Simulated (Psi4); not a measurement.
**CoF3 (SMILES [F][Co]([F])[F]): UTPSSh/def2-SVP**

What is the energy change on altering one bond length of CoF3 at UTPSSh/def2-SVP? 

The calculation is run with Psi4 1.11.

7 further runs of the same task are left out: 6 that didn't finish, 1 set aside as unsound or not needed.

### Step 1. Starting point

The species is CoF3 (4 atoms), meant as a quintet with charge 0. As SMILES, `[F][Co]([F])[F]`. Geometry: a GFN2-xTB relaxation, a rough one for these elements and not checked as a minimum.

Bond lengths: Co1–F2 1.729 Å, Co1–F3 1.729 Å, Co1–F4 1.729 Å. Angles: F2–Co1–F3 120.0°, F2–Co1–F4 120.1°, F3–Co1–F4 119.9°.

### Step 2. Energy and gradient at UTPSSh/def2-SVP

Input file calc.py:

```python
import psi4

psi4.set_memory(1600000000)
psi4.set_num_threads(1)
psi4.core.set_output_file('output.dat', False)

mol = psi4.geometry("""
0 5
Co     0.00071810    -0.00100155    -0.00013228
F      3.26697742    -0.05075804     0.02473651
F     -1.58795576     2.85412896    -0.03248439
F     -1.67973976    -2.80236936     0.00788016
units bohr
symmetry c1
no_reorient
no_com
""")

options = {'basis': 'def2-SVP', 'reference': 'uks', 'puream': True, 'e_convergence': 1e-09, 'd_convergence': 1e-08, 'scf_type': 'pk', 'dft_radial_points': 99, 'dft_spherical_points': 590, 'maxiter': 200}
psi4.set_options(options)

e, wfn = psi4.gradient("TPSSH", return_wfn=True)
psi4.oeprop(wfn, "WIBERG_LOWDIN_INDICES", "LOWDIN_CHARGES", "QUADRUPOLE")
print('gradient / Eh bohr^-1')
print(e.np.round(6))
print(f'energy = {wfn.energy():.10f} Eh')
```

On the command line:

```sh
$ python calc.py
```

output.dat:

```text
[...]
  Running in c1 symmetry.
[...]
  Nuclear repulsion =  266.083738964674126
[...]
  Multiplicity = 5
[...]
  Nalpha       = 29
  Nbeta        = 25
[...]
    Number of basis functions: 73
[...]
   @UKS iter   1: -1675.90325965183411    4.51132e+00   4.62835e-02 DIIS/ADIIS
[...]
   @UKS iter  17: -1681.92827851538095   -8.64020e-12   8.91343e-09 DIIS
[...]
   @S^2 Observed:                6.006431130E+00
[...]
    Orbital Energies [Eh]
    ---------------------
    Alpha Occupied:
       1A   -277.492497     2A    -32.931369     3A    -28.557861
       4A    -28.557843     5A    -28.543483     6A    -24.619334
       7A    -24.619314     8A    -24.619227     9A     -3.947440
      10A     -2.640767    11A     -2.640714    12A     -2.605925
      13A     -1.133347    14A     -1.126530    15A     -1.126446
      16A     -0.538325    17A     -0.538309    18A     -0.505647
      19A     -0.505563    20A     -0.501257    21A     -0.426205
      22A     -0.426201    23A     -0.419062    24A     -0.398309
      25A     -0.398017    26A     -0.380132    27A     -0.380122
      28A     -0.340329    29A     -0.340252
    Alpha Virtual:
[...]
  @UKS Final Energy: -1681.92827851538095
   => Energetics <=
    Nuclear Repulsion Energy =            266.0837389646741258
    One-Electron Energy =               -2860.8312572662252933
    Two-Electron Energy =                 994.7226625233207642
    DFT Exchange-Correlation Energy =     -81.9034227371503789
    Empirical Dispersion Energy =           0.0000000000000000
    VV10 Nonlocal Energy =                  0.0000000000000000
    Total Energy =                      -1681.9282785153809527
[...]
  -Total Gradient:
     Atom            X                  Y                   Z
    ------   -----------------  -----------------  -----------------
       1        0.000115160869    -0.000191253612    -0.000001597624
       2       -0.002448562706     0.000014678949    -0.000016984881
       3        0.001109048065    -0.002030537583     0.000024210368
       4        0.001163428571     0.002200325479    -0.000005946880
[...]
 Multipole Moments:
 ------------------------------------------------------------------------------------
     Multipole            Electronic (a.u.)      Nuclear  (a.u.)        Total (a.u.)
 ------------------------------------------------------------------------------------
 L = 1.  Multiply by 2.5417464519 to convert [e a0] to [Debye]
 Dipole X            :         -0.0117887            0.0129258            0.0011371
 Dipole Y            :          0.0163835           -0.0180278           -0.0016443
 Dipole Z            :          0.0021822           -0.0023810           -0.0001988
 Magnitude           :                                                    0.0020090
 L = 2.  Multiply by 1.3450342976 to convert [e a0^2] to [Debye ang]
 Quadrupole XX       :       -168.7067443          144.1464495          -24.5602948
 Quadrupole XY       :         -0.0858261            0.0827387           -0.0030875
[...]
```

Standard output:

```text
Memory set to   1.490 GiB by Python driver.
  Threads set to 1 by Python driver.
gradient / Eh bohr^-1
[[ 1.150e-04 -1.910e-04 -2.000e-06]
 [-2.449e-03  1.500e-05 -1.700e-05]
 [ 1.109e-03 -2.031e-03  2.400e-05]
 [ 1.163e-03  2.200e-03 -6.000e-06]]
energy = -1681.9282785154 Eh
```

Run time: 25 s. Hardware: 1 thread of Intel Xeon 6975P-C (Granite Rapids), shared host; peak memory 1.1 GiB.

### Step 3. The distorted shape: a single-point energy at UTPSSh/def2-SVP

Input file calc.inp:

```
memory 1600 mb

molecule {
  0 5
  Co
  F 1 1.728681
  F 1 2.2478 2 119.96792
  F 1 1.72869 2 120.08326 3 -179.98827
  units angstrom
  symmetry c1
  no_reorient
  no_com
}

set {
  basis                def2-SVP
  reference            uks
  puream               true
  e_convergence        1e-09
  d_convergence        1e-08
  scf_type             pk
  dft_radial_points    99
  dft_spherical_points 590
  maxiter              200
}

e_tot, wfn = energy("tpssh", return_wfn=True)
oeprop(wfn, "LOWDIN_CHARGES", "QUADRUPOLE", "MULLIKEN_CHARGES")
```

On the command line:

```sh
$ psi4 -n 1 calc.inp calc.out
```

calc.out (excerpt; [...] marks lines left out):

```text
[...]
  Running in c1 symmetry.
[...]
  Nuclear repulsion =  245.116940519976112
[...]
  Multiplicity = 5
[...]
  Nalpha       = 29
  Nbeta        = 25
[...]
    Number of basis functions: 73
[...]
   @UKS iter   1: -1674.79199538676994    5.31947e+00   4.74226e-02 ADIIS/DIIS
[...]
   @UKS iter  31: -1681.86598806178472   -1.54614e-11   9.97962e-09 DIIS
[...]
   @S^2 Observed:                6.007733416E+00
[...]
  @UKS Final Energy: -1681.86598806178472
   => Energetics <=
    Nuclear Repulsion Energy =            245.1169405199761115
    One-Electron Energy =               -2819.2629047086866194
    Two-Electron Energy =                 974.1542763200471882
    DFT Exchange-Correlation Energy =     -81.8743001931215417
    Empirical Dispersion Energy =           0.0000000000000000
    VV10 Nonlocal Energy =                  0.0000000000000000
    Total Energy =                      -1681.8659880617847193
[...]
 Multipole Moments:
 ------------------------------------------------------------------------------------
     Multipole            Electronic (a.u.)      Nuclear  (a.u.)        Total (a.u.)
 ------------------------------------------------------------------------------------
 L = 1.  Multiply by 2.5417464519 to convert [e a0] to [Debye]
 Dipole X            :          0.0003230           -0.0000871            0.0002359
 Dipole Y            :         -0.7010203            0.1283544           -0.5726660
 Dipole Z            :          0.4045575           -0.0741066            0.3304509
 Magnitude           :                                                    0.6611688
 L = 2.  Multiply by 1.3450342976 to convert [e a0^2] to [Debye ang]
 Quadrupole XX       :        -18.4077215            0.0000025          -18.4077190
 Quadrupole XY       :         -0.0161701            0.0154628           -0.0007073
[...]
  Mulliken Charges: (a.u.)
   Center  Symbol    Alpha    Beta     Spin     Total
       1    CO    14.42449 11.42304  3.00145  1.15247
       2     F     4.84890  4.52302  0.32587 -0.37192
       3     F     4.87772  4.53092  0.34680 -0.40864
       4     F     4.84890  4.52302  0.32588 -0.37191
   Total alpha = 29.00000, Total beta = 25.00000, Total charge = -0.00000
  Lowdin Charges: (a.u.)
   Center  Symbol    Alpha    Beta     Spin     Total
       1    CO    14.55519 11.56048  2.99472  0.88433
       2     F     4.78968  4.45777  0.33190 -0.24745
[...]
```

Wall time 34 s (1 thread of Intel Xeon 6975P-C (Granite Rapids), shared host); peak memory 1.1 GiB.

### Step 4. Summary of results

At UTPSSh/def2-SVP:

```
                                                          quantity           value
                                         first shape: total energy  -1681.92828 Eh
                                        first shape: dipole moment          0.01 D
                   first shape: HOMO energy (highest over α and β)        -9.26 eV
                    first shape: LUMO energy (lowest over α and β)        -5.86 eV
                                                 first shape: ⟨S²⟩           6.006
                             first shape: largest force on an atom      0.128 eV/Å
                                     distorted shape: total energy  -1681.86599 Eh
                                    distorted shape: dipole moment          1.68 D
               distorted shape: HOMO energy (highest over α and β)        -8.14 eV
                distorted shape: LUMO energy (lowest over α and β)        -6.82 eV
                                             distorted shape: ⟨S²⟩           6.008
energy change with the Co1–F3 bond stretched from 1.729 to 2.248 Å        1.695 eV
```

In words: With the Co1–F3 bond stretched from 1.729 to 2.248 Å the energy rises by 1.70 eV (39 kcal/mol). The first shape isn't relaxed at this level, so the change isn't measured from a minimum. Mulliken charges (distorted shape) run from -0.41 on F3 to +1.15 on Co1; they depend strongly on the basis.
